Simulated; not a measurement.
**BH2Br− (SMILES [BH2-]Br) at 4 levels**

Wanted: a comparison of 4 runs (U-r2SCAN/STO-3G, U-wB97X/STO-3G, UHSE06/STO-3G, UPBE0/STO-3G) of BH2Br−. 

The results are computed with an electronic-structure code.

7 further runs of the same task are left out: 6 that didn't finish, 1 set aside as unsound or not needed.

### Step 1. The molecule

BH2Br−: 4 atoms, total charge -1, spin state doublet. SMILES: `[BH2-]Br`. The H3–B1 distance was set to 1.516 Å, away from the relaxed value.

Bond lengths: B1–Br2 2.076 Å, B1–H4 1.213 Å. Angles: Br2–B1–H4 109.1°. A long bond or contact: B1–H3 1.516 Å.

### Step 2. The energy at U-r2SCAN/STO-3G (run 1)

Input file job.yaml:

```yaml
crystal:
  periodic: [false, false, false]
  atoms:
    - {symbol: B, position_ang: [-0.283158, 0.401464, -0.134695]}
    - {symbol: Br, position_ang: [1.637472, 0.833494, 0.525095]}
    - {symbol: H, position_ang: [-0.770230, -0.861690, 0.547550]}
    - {symbol: H, position_ang: [-0.291848, 0.384604, -1.347285]}
basis:
  gaussian: {orbitals: STO-3G}
total_charge: -1
magnetization: {spin_polarized: true, initial_magnetization: 1}
hamiltonian: {xc: r2scan}
accuracy: high
```

Run with:

```bash
$ dft run job.yaml --threads 1 --pin off --max-ram 2610MiB --events-out events.jsonl --progress --plain --runs-dir runs
```

Standard output:

```text
Warning: RAYON_NUM_THREADS=1 ignored (pool sized by the plan → 1); use --threads N
Functional definition: r2SCAN
  name "r2SCAN"
  parameter k0 = 0.174
  parameter k1 = 0.065
  parameter a1 = 4.9479
  exchange = r2scan_x(k0 = k0, k1 = k1, a1 = a1)
  correlation = r2scan_c
339 factors; integrals over basis functions are off by at most 9.2e-9 eV
mean field evaluation 1: about -69977.6082 eV, gradient 6.5e0 eV
mean field evaluation 2: about -69978.0862 eV, gradient 3.7e0 eV
mean field evaluation 4: about -69978.2321 eV, gradient 3.3e-1 eV
mean field evaluation 8: about -69978.1786 eV, gradient 5.6e-3 eV
mean field evaluation 16: about -69978.1786 eV, gradient 6.0e-7 eV
mean field -69978.17860861 eV, -2571.6506309532 hartree, gradient 9.6e-8 eV, S^2 0.754067; 0 other end points of the search recorded, 0 dependent functions left out
reference -69978.17860929 eV, -2571.6506309782 hartree; 22, 21 occupied and 3, 4 virtual orbitals, 339 factors
Total energy: -69978.17860929 eV, -2571.6506309782 hartree
```

It took 5.1 s on 1 thread of Arm Neoverse V1, shared host; peak memory 0.21 GiB.

### Step 3. The energy at U-wB97X/STO-3G (run 2)

Input file molecule.yaml:

```yaml
crystal:
  periodic: [false, false, false]
  atoms:
    - symbol: B
      position_ang: [-0.283158, 0.401464, -0.134695]
    - symbol: Br
      position_ang: [1.637472, 0.833494, 0.525095]
    - symbol: H
      position_ang: [-0.770230, -0.861690, 0.547550]
    - symbol: H
      position_ang: [-0.291848, 0.384604, -1.347285]
basis:
  gaussian:
    orbitals: STO-3G
total_charge: -1
magnetization:
  spin_polarized: true
  initial_magnetization: 1
hamiltonian:
  xc: {name: wB97X}
accuracy: high
```

Run with:

```bash
$ dft run molecule.yaml --threads 1 --pin off --max-ram 2610MiB --events-out events.jsonl --progress --plain --runs-dir runs
```

Standard output, shortened:

```text
Warning: RAYON_NUM_THREADS=1 ignored (pool sized by the plan → 1); use --threads N
Functional definition: wB97X
  name "wB97X"
[...]
      + exact_x_lr(omega)
[...]
      + integral(e_c_pw_opposite_spin*poly(b97_u_opposite, 1, cos1, cos2, cos3, cos4))
339 factors; integrals over basis functions are off by at most 9.2e-9 eV
124 factors; integrals over basis functions are off by at most 9.6e-10 eV
[...]
mean field -69977.91991351 eV, -2571.6411240837 hartree, gradient 4.1e-8 eV, S^2 0.753270; 0 other end points of the search recorded, 0 dependent functions left out
reference -69977.91991218 eV, -2571.6411240349 hartree; 22, 21 occupied and 3, 4 virtual orbitals, 339 factors
Total energy: -69977.91991218 eV, -2571.6411240349 hartree
```

Wall time 11 s (1 thread of Arm Neoverse V1, shared host); peak memory 0.37 GiB.

### Step 4. The energy at UHSE06/STO-3G (run 3)

Input file run.yaml:

```yaml
basis:
  gaussian:
    orbitals: STO-3G
crystal:
  periodic: [false, false, false]
  atoms:
    - symbol: B
      position_ang: [-0.283158, 0.401464, -0.134695]
    - symbol: Br
      position_ang: [1.637472, 0.833494, 0.525095]
    - symbol: H
      position_ang: [-0.770230, -0.861690, 0.547550]
    - symbol: H
      position_ang: [-0.291848, 0.384604, -1.347285]
total_charge: -1
magnetization:
  spin_polarized: true
  initial_magnetization: 1
hamiltonian:
  xc: hse06
accuracy: high
```

Run with:

```bash
$ dft run run.yaml --threads 1 --pin off --max-ram 2610MiB --events-out events.jsonl --progress --plain --runs-dir runs
```

Standard output:

```text
Warning: RAYON_NUM_THREADS=1 ignored (pool sized by the plan → 1); use --threads N
Functional definition: HSE06
  name "HSE06"
  parameter a = 0.25
  parameter omega = 0.11/bohr
  exchange = pbe_x - a*pbe_x_sr(omega) + a*exact_x_sr(omega)
  correlation = pbe_c
339 factors; integrals over basis functions are off by at most 9.2e-9 eV
52 factors; integrals over basis functions are off by at most 8.1e-10 eV
mean field evaluation 1: about -69968.5525 eV, gradient 6.1e0 eV
mean field evaluation 2: about -69969.0115 eV, gradient 3.2e0 eV
mean field evaluation 4: about -69969.1129 eV, gradient 2.6e-1 eV
mean field evaluation 8: about -69969.0834 eV, gradient 4.7e-3 eV
mean field evaluation 16: about -69969.0834 eV, gradient 1.9e-7 eV
mean field -69969.08344933 eV, -2571.3163900148 hartree, gradient 3.4e-8 eV, S^2 0.752872; 0 other end points of the search recorded, 0 dependent functions left out
reference -69969.08345090 eV, -2571.3163900726 hartree; 22, 21 occupied and 3, 4 virtual orbitals, 339 factors
Total energy: -69969.08345090 eV, -2571.3163900726 hartree
```

It took 2.4 s on 1 thread of Arm Neoverse V1, shared host; peak memory 0.13 GiB.

### Step 5. A single-point energy at UPBE0/STO-3G (run 4)

Input file molecule.yaml:

```yaml
crystal:
  periodic: [false, false, false]
  atoms:
    - {symbol: B, position_ang: [-0.283158, 0.401464, -0.134695]}
    - {symbol: Br, position_ang: [1.637472, 0.833494, 0.525095]}
    - {symbol: H, position_ang: [-0.770230, -0.861690, 0.547550]}
    - {symbol: H, position_ang: [-0.291848, 0.384604, -1.347285]}
basis:
  gaussian: {orbitals: STO-3G}
total_charge: -1
magnetization: {spin_polarized: true, initial_magnetization: 1}
hamiltonian: {xc: pbe0}
accuracy: high
```

Run with:

```bash
$ dft run molecule.yaml --threads 1 --pin off --max-ram 2610MiB --events-out events.jsonl --progress --plain --runs-dir runs
```

Standard output:

```text
Warning: RAYON_NUM_THREADS=1 ignored (pool sized by the plan → 1); use --threads N
Functional definition: PBE0
  name "PBE0"
  parameter a = 0.25
  parameter kappa = 0.804
  parameter beta = 0.06672455060314922
  exchange = (1 - a)*pbe_x(kappa = kappa, mu = beta*pi^2/3) + a*exact_x
  correlation = pbe_c(beta = beta)
339 factors; integrals over basis functions are off by at most 9.2e-9 eV
mean field evaluation 1: about -69968.5967 eV, gradient 6.3e0 eV
mean field evaluation 2: about -69969.0787 eV, gradient 3.3e0 eV
mean field evaluation 4: about -69969.1825 eV, gradient 2.4e-1 eV
mean field evaluation 8: about -69969.1495 eV, gradient 4.7e-3 eV
mean field evaluation 16: about -69969.1495 eV, gradient 2.1e-7 eV
mean field -69969.14950262 eV, -2571.3188174283 hartree, gradient 3.8e-8 eV, S^2 0.752886; 0 other end points of the search recorded, 0 dependent functions left out
reference -69969.14950380 eV, -2571.3188174716 hartree; 22, 21 occupied and 3, 4 virtual orbitals, 339 factors
Total energy: -69969.14950380 eV, -2571.3188174716 hartree
```

Wall time 1.9 s (1 thread of Arm Neoverse V1, shared host); peak memory 0.12 GiB.

### Step 6. The series

```
run            level   energy (Eh)   ⟨S²⟩  wall time
  1  U-r2SCAN/STO-3G  -2571.650631  0.754      5.1 s
  2   U-wB97X/STO-3G  -2571.641124  0.753       11 s
  3    UHSE06/STO-3G  -2571.316390  0.753      2.4 s
  4     UPBE0/STO-3G  -2571.318817  0.753      1.9 s
```

### Step 7. Outcome

| quantity | value |
| --- | --- |
| run 4: total energy | -2571.31882 Eh |
| run 4: ⟨S²⟩ | 0.753 |

Totals of different functionals can't be ranked against each other. In runs 1, 2, 3, 4 the basis is minimal, so the values are rough. All runs together took 20 s, the longest 11 s.
